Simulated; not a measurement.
# TaTeSe: the cost of one run

Computed with an electronic-structure code (DFT PBE+D3(BJ), scalar-relativistic, plane waves, PAW, unless a step's input says otherwise).

20 further runs of the same task are left out: 20 set aside as unsound or not needed.

### 1 The system as given

Symmetry: P3m1, No. 156, trigonal system. The conventional cell has a = 3.407 Å, b = 3.407 Å, c = 32.000 Å, α = 90.00°, β = 90.00°, γ = 120.00°. Ta (site symmetry 3m) is surrounded by 3 Se at 2.50 Å and 3 Te at 2.69 Å. Around Se (site symmetry 3m) lie 3 Ta at 2.50 Å. Te (site symmetry 3m) is surrounded by 3 Ta at 2.69 Å.

As a file:

```cif
data_structure
_symmetry_space_group_name_H-M 'P 1'
_symmetry_Int_Tables_number 1
_cell_length_a 3.4070
_cell_length_b 3.4070
_cell_length_c 32.0000
_cell_angle_alpha 90.000
_cell_angle_beta 90.000
_cell_angle_gamma 120.000
_cell_volume 321.68
loop_
_atom_site_label
_atom_site_type_symbol
_atom_site_fract_x
_atom_site_fract_y
_atom_site_fract_z
_atom_site_occupancy
Ta1 Ta 0.00000 0.00000 0.50300 1
Se1 Se 0.33333 0.66667 0.55122 1
Te1 Te 0.66667 0.33333 0.44562 1
```

This is the geometry of the first run shown, built on a cell relaxed beforehand with the same method.

### 2 Plan of the line

Atoms count from 1 in the order of the input.

The lattice constant and the thickness of a sheet are varied, nothing relaxed.

- lattice constant a of the sheet (both vectors scaled alike): 7 values from 3.407 to 3.691 Å
- thickness: height of Se2 above Te3, all heights scaled alike: 7 values from 3.318 to 3.682 Å

Nothing else is relaxed. Points are written as (first, second).

### 3 The run at (3.407 Å, 3.379 Å)

The sheet is isolated along c: the input cuts the Coulomb interaction between periodic copies.

The input, input.yaml:

```yaml
crystal:
  lattice:
    - [3.407, 0.0, 0.0]
    - [-1.7035, 2.9505485507, 0.0]
    - [0.0, 0.0, 32.0]
  atoms:
    - { symbol: Ta, position: [0.0, 0.0, 0.5029985269] }
    - { symbol: Se, position: [0.3333333333, 0.6666666667, 0.551215459] }
    - { symbol: Te, position: [0.6666666667, 0.3333333333, 0.445621709] }
  periodic: [true, true, false]
basis:
  ecutwfc: 420
kpoints:
  mp_grid: { grid: [15, 15, 1] }
hamiltonian:
  xc: pbe
  dispersion: d3bj
scf:
  occupations: { method: gaussian, width: 0.1 }
output:
  forces: true
  stress: true
  eigenvalues: true
```

The run is started by

```bash
dft run input.yaml --threads 1 --pin off --max-ram 3072MiB --backend cpu --events-out ev --progress --plain --runs-dir out
```

**Question.** How long does this run take on 1 thread of Arm Neoverse V1, shared host, and how much memory does it need?

About 23 s, with a peak of 0.56 GiB.
